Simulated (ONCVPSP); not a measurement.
**Pseudopotential generation for Sn: ONCV, PBE**

Do these settings give a usable potential? It is generated, then checked for transferability, scattering, ghosts and hardness.

Program: ONCVPSP 4.0.1. Reference atom: PBE, fully relativistic, spherical and spin-unpolarised. All values are calculated.

### 1 The atom and the settings

Typed settings, in words:

```json
{
 "element": "tin (Sn, Z = 50)",
 "type": "optimised norm-conserving Vanderbilt (ONCV)",
 "frozen core": "[Ar] 3d10",
 "valence charge": "22",
 "reference configuration": "4s2 4p6 4d10 5s2 (charge +2)",
 "partial waves": "4s+5s: rc 1.40 bohr, ncon 4, nbas 9, qcut 9.7 1/bohr, 3 projectors, debl 1 Ha; 4p: rc 1.25 bohr, ncon 3, nbas 6, qcut 9.7 1/bohr, 2 projectors, debl 1.6 Ha; 4d: rc 1.15 bohr, ncon 4, nbas 7, qcut 7.1 1/bohr, 2 projectors, debl 2.4 Ha",
 "local potential": "polynomial inside 0.80 bohr (lpopt 5, dvloc0 -1 Ha)",
 "core correction": "Teter function, fcfact 1.75, rcfact 1.45"
}
```

The outer shells as boxes (Hund's rule for the drawing; the calculation is spin-unpolarised):

```
[Ar] core
3d [↑↓][↑↓][↑↓][↑↓][↑↓]
4s [↑↓]
4p [↑↓][↑↓][↑↓]
4d [↑↓][↑↓][↑↓][↑↓][↑↓]
5s [↑↓]
```

The nodes and maxima of the atom's own shells, from an earlier all-electron run, set the scale for the radii.

All-electron outer shells of the reference configuration (PBE, scalar-relativistic, ld1.x):

| shell | level (eV) | outermost node (bohr) | outermost maximum (bohr) |
| --- | --- | --- | --- |
| 3d | -490.93 | – | 0.25 |
| 4s | -151.39 | 0.40 | 0.74 |
| 4p | -107.15 | 0.41 | 0.79 |
| 4d | -43.21 | 0.39 | 0.88 |
| 5s | -26.09 | 0.98 | 1.94 |
| 5p | -17.79 | 1.08 | 2.31 |

### 2 Generation

File Sn.dat:

```
# ATOM AND REFERENCE CONFIGURATION
# atsym  z   nc   nv     iexc    psfile
  Sn 50.00    6    4        4      upf
#
#   n    l    f
    1    0    2.00
    2    0    2.00
    2    1    6.00
    3    0    2.00
    3    1    6.00
    3    2   10.00
    4    0    2.00
    4    1    6.00
    4    2   10.00
    5    0    2.00
#
# PSEUDOPOTENTIAL AND OPTIMIZATION
# lmax
    2
#
#   l,   rc,      ep,       ncon, nbas, qcut
    0    1.40    0.00    4    9    9.70
    1    1.25    0.00    3    6    9.70
    2    1.15    0.00    4    7    7.10
#
# LOCAL POTENTIAL
# lloc, lpopt,  rc(5),   dvloc0
    4    5    0.80   -1.00
#
# VANDERBILT-KLEINMAN-BYLANDER PROJECTORs
# l, nproj, debl
    0    3    1.00
    1    2    1.60
    2    2    2.40
#
# MODEL CORE CHARGE
# icmod, fcfact, rcfact
    3    1.75    1.45
#
# LOG DERIVATIVE ANALYSIS
# epsh1, epsh2, depsh
   -7.00    5.00    0.04
#
# OUTPUT GRID
# rlmax, drl
    6.00    0.01
#
# TEST CONFIGURATIONS
# ncnf
    4
# nvcnf
#   n    l    f
    5
    4    0    2.00
    4    1    6.00
    4    2   10.00
    5    0    2.00
    5    1    2.00
#
    5
    4    0    2.00
    4    1    6.00
    4    2   10.00
    5    0    2.00
    5    1    1.00
#
    4
    4    0    2.00
    4    1    6.00
    4    2   10.00
    5    0    1.00
#
    4
    4    0    2.00
    4    1    6.00
    4    2   10.00
    5    0    0.00
#
```

On the command line:

```
oncvpspr.x < Sn.dat > Sn.out
```

The output, Sn.out (without the consistency checks and plot data):

```text
ONCVPSP  (Optimized Norm-Conservinng Vanderbilt PSeudopotential)
relativistic version 4.0.1

#   n    l    f        energy (Ha)
    1    0    2.00    -1.0662019D+03
    2    0    2.00    -1.6145652D+02
    2    1    6.00    -1.4237592D+02    -1.5085188D+02
    3    0    2.00    -3.1677731D+01
    3    1    6.00    -2.5823212D+01    -2.7370990D+01
    3    2   10.00    -1.7894913D+01    -1.8214382D+01
    4    0    2.00    -5.5597171D+00
    4    1    6.00    -3.8500798D+00    -4.1282570D+00
    4    2   10.00    -1.5719921D+00    -1.6105432D+00
    5    0    2.00    -9.5864086D-01

Reference configufation results
  iterations    22
  all-electron total energy (Ha)   -6.17823511D+03

Begin loop to  construct optimized pseudo wave functions
and semi-local pseudopoentials for all angular momenta

   Wellstate for l =  0  n =  6 kap= -1
     eigenvalue =   0.0414
     asymptotic potential =   0.5414
     half-point radius =  3.3524

Calculating optimized projector #   1

 for l=   0

    Fraction of norm inside rc  0.967025
    Optimizing pswf for qcut=   9.71 a_B^-1,  ecut=  47.18 Ha
    Residual kinetic energy error=  6.04D-07 Ha

    Energy error per electron        Cutoff
         Ha          eV             Ha
         0.01000     0.27211       25.19
         0.00100     0.02721       32.29
         0.00010     0.00272       37.91
         0.00001     0.00027       42.20

Calculating optimized projector #   2

 for l=   0

    Fraction of norm inside rc  0.104592
    Optimizing pswf for qcut=   9.71 a_B^-1,  ecut=  47.18 Ha
    Residual kinetic energy error=  1.46D-06 Ha

    Energy error per electron        Cutoff
         Ha          eV             Ha
         0.01000     0.27211       22.53
         0.00100     0.02721       31.63
         0.00010     0.00272       38.13
         0.00001     0.00027       43.13

Calculating optimized projector #   3

 for l=   0

    Fraction of norm inside rc  0.046213
    Optimizing pswf for qcut=   9.71 a_B^-1,  ecut=  47.18 Ha
    Residual kinetic energy error=  9.19D-07 Ha

    Energy error per electron        Cutoff
         Ha          eV             Ha
         0.01000     0.27211       19.00
         0.00100     0.02721       29.69
         0.00010     0.00272       36.99
         0.00001     0.00027       42.37

WARNING wellstate: negative energy specified for n= 5 l=  1
WARNING scattering state with energy  0.25000000
WARNING will be used for the first projector

   Wellstate for l =  1  n =  6 kap= -2
     eigenvalue =   0.2500
     asymptotic potential =   0.7500
     half-point radius =  3.7964

Calculating optimized projector #   1

 for l=   1

    Fraction of norm inside rc  0.868997
    Optimizing pswf for qcut=   9.71 a_B^-1,  ecut=  47.15 Ha
    Residual kinetic energy error=  1.07D-05 Ha

    Energy error per electron        Cutoff
         Ha          eV             Ha
         0.01000     0.27211       17.45
         0.00100     0.02721       24.45
         0.00010     0.00272       39.20
         0.00001     0.00027       49.22

Calculating optimized projector #   2

 for l=   1

    Fraction of norm inside rc  0.026923
    Optimizing pswf for qcut=   9.71 a_B^-1,  ecut=  47.15 Ha
    Residual kinetic energy error=  5.41D-06 Ha

    Energy error per electron        Cutoff
         Ha          eV             Ha
         0.01000     0.27211       13.97
         0.00100     0.02721       18.99
         0.00010     0.00272       36.21
         0.00001     0.00027       44.89

   Wellstate for l =  1  n =  6 kap=  1
     eigenvalue =  -2.5283

Calculating optimized projector #   1

 for l=   1

    Fraction of norm inside rc  0.890130
    Optimizing pswf for qcut=   9.71 a_B^-1,  ecut=  47.15 Ha
    Residual kinetic energy error=  8.26D-06 Ha

    Energy error per electron        Cutoff
         Ha          eV             Ha
         0.01000     0.27211       19.04
         0.00100     0.02721       23.29
         0.00010     0.00272       36.83
         0.00001     0.00027       46.49

Calculating optimized projector #   2

 for l=   1

    Fraction of norm inside rc  0.027940
    Optimizing pswf for qcut=   9.71 a_B^-1,  ecut=  47.15 Ha
    Residual kinetic energy error=  5.14D-06 Ha

    Energy error per electron        Cutoff
         Ha          eV             Ha
         0.01000     0.27211       15.15
         0.00100     0.02721       20.10
         0.00010     0.00272       33.23
         0.00001     0.00027       44.45

   Wellstate for l =  2  n =  6 kap= -3
     eigenvalue =   0.8280
     asymptotic potential =   1.3280
     half-point radius =  3.8158

Calculating optimized projector #   1

 for l=   2

    Fraction of norm inside rc  0.610206
    Optimizing pswf for qcut=   7.10 a_B^-1,  ecut=  25.20 Ha
    Residual kinetic energy error=  5.13D-02 Ha

    Energy error per electron        Cutoff
         Ha          eV             Ha
         0.01000     0.27211       49.94
         0.00100     0.02721      116.50
         0.00010     0.00272      136.55
         0.00001     0.00027      182.64

Calculating optimized projector #   2

 for l=   2

    Fraction of norm inside rc  0.039746
    Optimizing pswf for qcut=   7.10 a_B^-1,  ecut=  25.20 Ha
    Residual kinetic energy error=  1.01D-02 Ha

    Energy error per electron        Cutoff
         Ha          eV             Ha
         0.01000     0.27211       25.23
[... 144 lines left out ...]

   2  -3   1.1504465   1.1853766  -1.5719921  -0.0254345   1.0021385   0.9753429
   2   2   1.1504465   1.1853766  -1.6105432   0.0132245   0.9974441   1.0111341
   2  -3   1.1504465   1.1853766   0.8280079  -0.0557185   1.0036537   1.0036537
   2   2   1.1504465   1.1853766   0.8238985   0.0482812   0.9936857   0.9936857

Ghost test for J = L + 1/2

 Testing for bound ghosts
   n   l    E NL Schr. Eq   E Basis Diag.   E Cutoff

   1   0       -5.559710       -5.559709    229.12
   2   0       -0.958631       -0.926640    229.12

   2   1       -3.850072       -3.850078     99.65

   3   2       -1.571995       -1.568985    194.94

 Testing for highly-localized positive-energy ghosts
       l    <radius>/rc     E Basis Diag.   E Cutoff

       0        0.204137       11.204999    229.12  WARNING - GHOST(+)

       2        0.366392      244.819323    194.94  WARNING - GHOST(+)

Ghost test for J = L - 1/2

 Testing for bound ghosts
   n   l    E NL Schr. Eq   E Basis Diag.   E Cutoff

   1   0       -5.559710       -5.559709    229.12
   2   0       -0.958631       -0.926640    229.12

   2   1       -4.128238       -4.128244     99.65

       2                   -12365.725933    194.94  WARNING - GHOST(-)
   3   2       -1.610456       -1.607773    194.94

 Testing for highly-localized positive-energy ghosts
       l    <radius>/rc     E Basis Diag.   E Cutoff

       0        0.204137       11.204999    229.12  WARNING - GHOST(+)

Test configuration 0

   n   l kap    f        eae           eps        diff
   1   0  -1  2.0000-1066.20189117
   2   0  -1  2.0000 -161.45652186
   2   1  -2  4.0000 -142.37592104
   2   1   1  2.0000 -150.85187639
   3   0  -1  2.0000  -31.67773088
   3   1  -2  4.0000  -25.82321217
   3   1   1  2.0000  -27.37099006
   3   2  -3  6.0000  -17.89491301
   3   2   2  4.0000  -18.21438223
   4   0  -1  2.0000   -5.55971706   -5.55971002    7.03E-06
   4   1  -2  4.0000   -3.85007984   -3.85007248    7.36E-06
   4   1   1  2.0000   -4.12825695   -4.12823839    1.86E-05
   4   2  -3  6.0000   -1.57199207   -1.57199485   -2.79E-06
   4   2   2  4.0000   -1.61054317   -1.61045616    8.70E-05
   5   0  -1  2.0000   -0.95864086   -0.95863066    1.02E-05

    Total energies and differences
      AE_ref= -6.17823511E+03  AE_tst= -6.17823511E+03  dif=  0.00E+00
      PS_ref= -2.13816319E+02  PS_tst= -2.13816319E+02  dif= -2.84E-14
      PSP excitation error=  2.84E-14

Test configuration 1

   n   l kap    f        eae           eps        diff
   1   0  -1  2.0000-1065.55219667
   2   0  -1  2.0000 -160.81146566
   2   1  -2  4.0000 -141.73040319
   2   1   1  2.0000 -150.20617648
   3   0  -1  2.0000  -31.03394713
   3   1  -2  4.0000  -25.17941398
   3   1   1  2.0000  -26.72713212
   3   2  -3  6.0000  -17.25123052
   3   2   2  4.0000  -17.57068379
   4   0  -1  2.0000   -4.91794695   -4.91752844    4.19E-04
   4   1  -2  4.0000   -3.20844114   -3.20827080    1.70E-04
   4   1   1  2.0000   -3.48655200   -3.48632645    2.26E-04
   4   2  -3  6.0000   -0.93353190   -0.93357352   -4.16E-05
   4   2   2  4.0000   -0.97179204   -0.97174180    5.02E-05
   5   0  -1  2.0000   -0.38738232   -0.38736273    1.96E-05
   5   1  -2  1.3333   -0.13070758   -0.13070977   -2.18E-06
   5   1   1  0.6667   -0.14702796   -0.14701896    9.00E-06

    Total energies and differences
      AE_ref= -6.17823511E+03  AE_tst= -6.17900165E+03  dif= -7.67E-01
      PS_ref= -2.13816319E+02  PS_tst= -2.14582850E+02  dif= -7.67E-01
      PSP excitation error= -1.36E-05

Test configuration 2

   n   l kap    f        eae           eps        diff
   1   0  -1  2.0000-1065.84836420
   2   0  -1  2.0000 -161.10617231
   2   1  -2  4.0000 -142.02526359
   2   1   1  2.0000 -150.50109570
   3   0  -1  2.0000  -31.32825041
   3   1  -2  4.0000  -25.47372356
   3   1   1  2.0000  -27.02145921
   3   2  -3  6.0000  -17.54550019
   3   2   2  4.0000  -17.86495823
   4   0  -1  2.0000   -5.21169642   -5.21138151    3.15E-04
   4   1  -2  4.0000   -3.50220147   -3.50207207    1.29E-04
   4   1   1  2.0000   -3.78031486   -3.78014073    1.74E-04
   4   2  -3  6.0000   -1.22640365   -1.22643267   -2.90E-05
   4   2   2  4.0000   -1.26475466   -1.26469222    6.24E-05
   5   0  -1  2.0000   -0.65431353   -0.65429070    2.28E-05
   5   1  -2  0.6667   -0.37037424   -0.37037141    2.83E-06
   5   1   1  0.3333   -0.39131849   -0.39130137    1.71E-05

    Total energies and differences
      AE_ref= -6.17823511E+03  AE_tst= -6.17874853E+03  dif= -5.13E-01
      PS_ref= -2.13816319E+02  PS_tst= -2.14329732E+02  dif= -5.13E-01
      PSP excitation error= -9.02E-06

Test configuration 3

   n   l kap    f        eae           eps        diff
   1   0  -1  2.0000-1066.65456670
   2   0  -1  2.0000 -161.90275272
   2   1  -2  4.0000 -142.82247595
   2   1   1  2.0000 -151.29862320
   3   0  -1  2.0000  -32.12336476
   3   1  -2  4.0000  -26.26881871
   3   1   1  2.0000  -27.81667015
   3   2  -3  6.0000  -18.34032582
   3   2   2  4.0000  -18.65980790
   4   0  -1  2.0000   -6.00256831   -6.00389407   -1.33E-03
   4   1  -2  4.0000   -4.29207386   -4.29259521   -5.21E-04
   4   1   1  2.0000   -4.57056558   -4.57124684   -6.81E-04
   4   2  -3  6.0000   -2.00732381   -2.00728031    4.35E-05
   4   2   2  4.0000   -2.04636949   -2.04624967    1.20E-04
   5   0  -1  1.0000   -1.32126473   -1.32140977   -1.45E-04

    Total energies and differences
      AE_ref= -6.17823511E+03  AE_tst= -6.17709694E+03  dif=  1.14E+00
      PS_ref= -2.13816319E+02  PS_tst= -2.12678095E+02  dif=  1.14E+00
      PSP excitation error= -5.73E-05

Test configuration 4

   n   l kap    f        eae           eps        diff
   1   0  -1  2.0000-1067.14211141
   2   0  -1  2.0000 -162.38216489
   2   1  -2  4.0000 -143.30230328
   2   1   1  2.0000 -151.77869542
   3   0  -1  2.0000  -32.60167793
   3   1  -2  4.0000  -26.74709305
   3   1   1  2.0000  -28.29505483
   3   2  -3  6.0000  -18.81840551
   3   2   2  4.0000  -19.13790965
   4   0  -1  2.0000   -6.47615722   -6.47927659   -3.12E-03
   4   1  -2  4.0000   -4.76413851   -4.76541762   -1.28E-03
   4   1   1  2.0000   -5.04318587   -5.04484066   -1.65E-03
   4   2  -3  6.0000   -2.47081382   -2.47078183    3.20E-05
   4   2   2  4.0000   -2.51046089   -2.51036928    9.16E-05
   5   0  -1  0.0000   -1.70352835   -1.70352835    0.00E+00

    Total energies and differences
      AE_ref= -6.17823511E+03  AE_tst= -6.17558571E+03  dif=  2.65E+00
      PS_ref= -2.13816319E+02  PS_tst= -2.11166587E+02  dif=  2.65E+00
      PSP excitation error= -3.35E-04
```

It took 4.7 s on 1 thread, shared host.

The projector energies used in the p channel were -3.850, 0.250 Ha (j = l + 1/2); the program set a typed value aside.

Densities times 4π (e/bohr³); a dash where the program caps the true core:

```
r (bohr)  pseudo valence  true core  model core
   0.070           7.666          –       68.45
   0.210           14.25          –       56.03
   0.350           25.49          –       37.25
   0.490           36.56      81.84       19.75
   0.630           41.99      12.78       8.076
   0.770           36.87      1.861       2.391
   0.910           25.45     0.2678      0.4491
   1.050           15.55    0.03888     0.03595
   1.190           9.104   0.005755   2.709e-05
   1.330           5.302  0.0008724    0.001453
   1.470            3.17  0.0001359   0.0003019
   1.610           1.968  2.146e-05   1.033e-05
   1.750           1.273  3.452e-06   6.502e-05
```

### 3 The configuration tests of the same run

The tests as a table, with energies relative to 4s2 4p6 4d10 5s2.

```tsv
valence configuration	charge	ΔE all-electron (eV)	error AE − PS (meV)
4s2 4p6 4d10 5s2 5p2	0	-20.859	-0.4
4s2 4p6 4d10 5s2 5p1	+1	-13.971	-0.2
4s2 4p6 4d10 5s1	+3	30.971	-1.6
4s2 4p6 4d10 5s0	+4	72.094	-9.1
```

### 4 Scattering by logarithmic derivatives

Taken from the files of the generation run. The phase is arctan(r·R′/R) of the radial function R, unwrapped, with energies in Ha. A pole is an energy at which the radial function vanishes at the test radius. The pseudo phase is shifted by a multiple of π to meet the all-electron one at the reference energy. Levels narrower than the energy grid can be missing from the poles. The last column is the largest difference on the grid between −0.5 and +0.5 Ha.

| channel | radius (bohr) | reference (Ha) | poles AE | poles PS | window around the reference with phases within 0.05 rad (Ha) | largest difference near zero (rad) |
| --- | --- | --- | --- | --- | --- | --- |
| s | 1.42 | -0.96 | -5.11 | -5.11 | the whole range | 0.000 |
| p3/2 | 1.27 | -3.85 | -2.43 | -2.43 | the whole range | 0.000 |
| p1/2 | 1.27 | -4.13 | -2.88 | -2.88 | the whole range | 0.000 |
| d5/2 | 1.16 | -1.57 | 1.45 | 1.45 | the whole range | 0.000 |
| d3/2 | 1.16 | -1.61 | 1.34 | 1.34 | the whole range | 0.000 |

Phases (rad) along the scan:

```
E (Ha)    s AE    s PS  d5/2 AE  d5/2 PS
 -6.96   1.034   1.034    1.163    1.163
 -6.32   0.421   0.422    1.114    1.113
 -5.68  -1.245  -1.245    1.044    1.044
 -5.04  -1.590  -1.590    0.942    0.942
 -4.40  -1.709  -1.709    0.778    0.778
 -3.76  -1.786  -1.786    0.493    0.493
 -3.12  -1.856  -1.856    0.007    0.007
 -2.48  -1.935  -1.935   -0.572   -0.572
 -1.84  -2.041  -2.041   -0.977   -0.977
 -1.20  -2.204  -2.204   -1.208   -1.208
 -0.56  -2.491  -2.491   -1.348   -1.348
  0.08  -3.006  -3.006   -1.441   -1.441
  0.72  -3.633  -3.633   -1.509   -1.509
  1.36  -4.048  -4.048   -1.564   -1.564
  2.00  -4.272  -4.272   -1.611   -1.611
  2.64  -4.402  -4.402   -1.654   -1.654
  3.28  -4.486  -4.486   -1.697   -1.697
  3.92  -4.544  -4.544   -1.742   -1.742
  4.56  -4.588  -4.588   -1.794   -1.795
```

### 5 Convergence and ghost test

Read off the output, the cutoffs (Ha) at which the residual kinetic energy of the hardest occupied pseudo-wave falls to 1 and 0.1 mHa per electron: 118 Ha and 138 Ha.

The program's own ghost test: GHOST(-) flagged for d3/2 at -336488.5 eV; GHOST(+) flagged for s at 304.9 eV, d5/2 at 6661.9 eV.

Cutoff (Ha) at which the first wave of each channel reaches a given error (Ha per electron):

```
  error     s     p      d
1.0e-02  25.2  17.4   49.9
3.2e-03  29.1  19.7   98.5
1.0e-03  32.3  24.4  116.5
3.2e-04  35.4  34.9  127.7
1.0e-04  37.9  39.2  136.5
3.2e-05  40.3  42.9  147.5
1.0e-05  42.2  49.2  182.6
```

### 6 Summary of results

| quantity | value |
| --- | --- |
| cutoffs for 1 and 0.1 mHa per electron, occupied waves | 118 Ha and 138 Ha |
| bound ghosts | d3/2 at -336488.54 eV |
| GHOST(+) flags | s at 305 eV (1 near or above the test basis's cutoff) |
| largest test error (AE − PS) | -9.1 meV, for 4s2 4p6 4d10 5s0 |
| largest phase difference near zero energy, channels read | 0.000 rad |
| rms error of d²Exc/dn², without and with the model core | 7.89 and 5.18 mHa |
| projector energies reset by the program | p: -3.850, 0.250 Ha |

What this shows: A bound ghost (d3/2) makes it unfit for use: electrons can fall into a state that the atom doesn't have. The worst unpolarised test, 4s2 4p6 4d10 5s0, is off by 9.1 meV on 72.1 eV; by total energies transferability rates as good. Atomic tests can pass in spite of a ghost, since they solve only for the levels asked. It counts as very hard, with 118 Ha needed at the looser tolerance. At the looser tolerance the 4d wave is the slowest; 4s needs 32 Ha. Near zero energy the phases of the channels with partial waves agree within 0.001 rad. The program also flags highly localised states, GHOST(+) (s).
